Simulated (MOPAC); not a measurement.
**CH4InNS (SMILES S=C[NH][InH2]) at PM7**

What is the vertical ionisation energy of CH4InNS at PM7? 

Program for the calculation: MOPAC 23.2.5.

5 further runs of the same task are left out: 5 set aside as unsound or not needed.

## (1) The molecule

The species is CH4InNS (8 atoms), meant as a singlet with charge 0. As SMILES, `S=C[NH][InH2]`. The shape was relaxed beforehand at PM7. This is one conformer, not always the lowest.

Bond lengths: S1–C2 1.656 Å, C2–N3 1.348 Å, N3–In4 2.147 Å, C2–H5 1.105 Å, N3–H6 1.023 Å, In4–H7 1.728 Å, In4–H8 1.728 Å. Angles: S1–C2–N3 124.4°, C2–N3–In4 126.3°, S1–C2–H5 118.9°, N3–C2–H5 116.7°, C2–N3–H6 114.7°, In4–N3–H6 119.0°, N3–In4–H7 124.0°, N3–In4–H8 122.5°, H7–In4–H8 113.5°.

## (2) The harmonic vibrations at PM7

Contents of run.mop:

```
THERMO FORCE SINGLET PM7 AUX(PRECISION=6) T=10M THREADS=1


S 1.103677 1 2.768094 1 0.374903 1
C 0.529376 1 1.333578 1 -0.221920 1
N 0.133074 1 0.294931 1 0.540588 1
In -0.622958 1 -1.586283 1 -0.166718 1
H 0.459092 1 1.200747 1 -1.316223 1
H 0.211239 1 0.449827 1 1.548551 1
H -0.806300 1 -1.986313 1 -1.838057 1
H -1.109851 1 -2.852938 1 0.903162 1
```

The run is started by

```bash
$ mopac run.mop
```

run.out, cut to the lines that bear on the results:

```text
MOPAC v23.2.5
PM7 CALCULATION RESULTS
[...]
           Empirical Formula: C H4 N S In  =     8 atoms
      MOLECULAR POINT GROUP   :   Cs
[...]
 DIPOLE           X         Y         Z       TOTAL
 POINT-CHG.    10.177     1.547     0.010    10.294
 HYBRID        -2.669     0.326    -0.006     2.689
 SUM            7.508     1.873     0.005     7.738
          GRADIENT NORM =   0.08995
[...]
          ZERO POINT ENERGY      27.471 KCAL/MOL
[...]
 FREQUENCY            92.19         S 1 -- C 2         +28.1% (326.2%)      0.0%
[...]
 FREQUENCY           168.17         N 3 -- In4         +21.4% (375.4%)      4.6%
[...]
 FREQUENCY          2098.54         In4 -- H 7         +53.0% ( 72.8%)     99.5%
[...]
 FREQUENCY          2108.35         In4 -- H 8         +53.0% ( 72.8%)     99.5%
[...]
 FREQUENCY          2661.90         C 2 -- H 5         +93.1% ( 98.0%)     99.9%
[...]
 FREQUENCY          2752.62         N 3 -- H 6         +94.8% ( 97.6%)     99.4%
[...]
   TEMP. (K)   PARTITION FUNCTION   H.O.F.    ENTHALPY  HEAT CAPACITY ENTROPY
                                   KCAL/MOL   CAL/MOLE    CAL/K/MOL  CAL/K/MOL
 298.00  VIB.     0.2179D+02                  2289.9722    14.4345    13.8079
         ROT.     0.1790D+06                   888.2803     2.9808    27.0167
         INT.     0.3901D+07                  3178.2525    17.4153    40.8246
         TRA.     0.2275D+28                  1480.4672     4.9680    41.4166
         TOT.                       67.411    4658.7197    22.3833    82.2412
 200.00  VIB.     0.5996D+01                  1052.9306    10.6821     8.8239
         ROT.     0.9844D+05                   596.1613     2.9808    25.8280
[...]
           FORCE CONSTANT IN CARTESIAN COORDINATES (Millidynes/A)
    ATOM   CHEMICAL       X               Y               Z
   NUMBER   SYMBOL  FORCE CONSTANT  FORCE CONSTANT  FORCE CONSTANT
      1       S        4.661120        0.446191        0.170575
      2       C        7.291752        9.414222        1.914873
      3       N        7.646870        9.321118        1.118851
      4      In        4.657371        4.101159        0.288642
      5       H        1.550623        3.365449        0.350143
      6       H        1.735015        3.699082        0.318048
      7       H        0.991963        1.768700        0.036749
      8       H        0.787492        1.974265        0.036179
[...]
 * JOB ENDED NORMALLY *
[...]
```

Wall time 0.24 s (1 thread of Intel Xeon Platinum 8375C at 2.90GHz (Ice Lake), shared host).

## (3) The doublet cation: a single-point energy at PM7

run.mop, as its differences from that of step 2:

```diff
@@ -1,3 +1,3 @@
-THERMO FORCE SINGLET PM7 AUX(PRECISION=6) T=10M THREADS=1
-
+PM7 CHARGE=1 1SCF UHF DISP DOUBLET AUX(PRECISION=6) T=10M THREADS=1
+CH4InNS charge 1
```

The run is started by

```bash
$ mopac run.mop
```

run.out, cut to the lines that bear on the results:

```text
MOPAC v23.2.5
PM7 CALCULATION RESULTS
[...]
           Empirical Formula: C H4 N S In  =     8 atoms
      MOLECULAR POINT GROUP   :   Cs
[...]
     SCF FIELD WAS ACHIEVED
[...]
                              SUM =        244.16102 KCAL/MOL = FINAL HEAT OF FORMATION
          TOTAL ENERGY            =       -584.75001 EV
          ELECTRONIC ENERGY       =      -1643.54753 EV
          CORE-CORE REPULSION     =       1058.79752 EV
          COSMO AREA              =        132.88 SQUARE ANGSTROMS
          COSMO VOLUME            =        118.84 CUBIC ANGSTROMS
          IONIZATION POTENTIAL    =         14.012048 EV
          ALPHA SOMO LUMO (EV)    =        -14.180 -5.762
          BETA  SOMO LUMO (EV)    =        -14.012 -7.328
          NO. OF ALPHA ELECTRONS  =         11
          NO. OF BETA  ELECTRONS  =         10
          MOLECULAR WEIGHT        =        176.9293         POINT GROUP:  Cs
[...]
              NET ATOMIC CHARGES AND DIPOLE CONTRIBUTIONS
  ATOM NO.   TYPE          CHARGE      No. of ELECS.   s-Pop       p-Pop       d-Pop
    1          S           0.377251        5.6227     1.93684     3.58729     0.09861
    2          C           0.017291        3.9827     1.14959     2.83312
    3          N          -0.620753        5.6208     1.63802     3.98273
    4         In           0.638663        2.3613     0.60338     1.75796
    5          H           0.211887        0.7881     0.78811
    6          H           0.301412        0.6986     0.69859
    7          H           0.031273        0.9687     0.96873
    8          H           0.042976        0.9570     0.95702
 DIPOLE           X         Y         Z       TOTAL
 POINT-CHG.     0.951     2.443    -0.570     2.683
 HYBRID         1.020     2.518     1.296     3.010
 SUM            1.971     4.961     0.726     5.387
[...]
                    (S**2)  =    0.761642
[...]
 * JOB ENDED NORMALLY *
[...]
```

It took 0.04 s on 1 thread of Intel Xeon Platinum 8375C at 2.90GHz (Ice Lake), shared host.

## (4) Summary of results

At PM7:

| quantity | value |
| --- | --- |
| run 2, PM7: heat of formation | 67.4 kcal/mol |
| run 2, PM7: lowest harmonic wavenumber | 92 cm⁻¹ |
| run 2, PM7: highest harmonic wavenumber | 2753 cm⁻¹ |
| run 2, PM7: zero-point energy | 114.9 kJ/mol |
| doublet cation: total energy | -21.48917 Eh |
| doublet cation: HOMO energy (over α and β) | -14.01 eV |
| doublet cation: LUMO energy (over α and β) | -7.33 eV |
| doublet cation: dispersion energy | -0.94 kJ/mol |
| doublet cation: heat of formation | 244.2 kcal/mol |
| doublet cation: ⟨S²⟩ | 0.762 |
| vertical ionisation energy (to the doublet cation) | 7.665 eV |

**Reading.** The vertical ionisation energy comes to 7.66 eV (740 kJ/mol). All 18 modes (run 2, PM7) are real, so the shape is a minimum at this level.
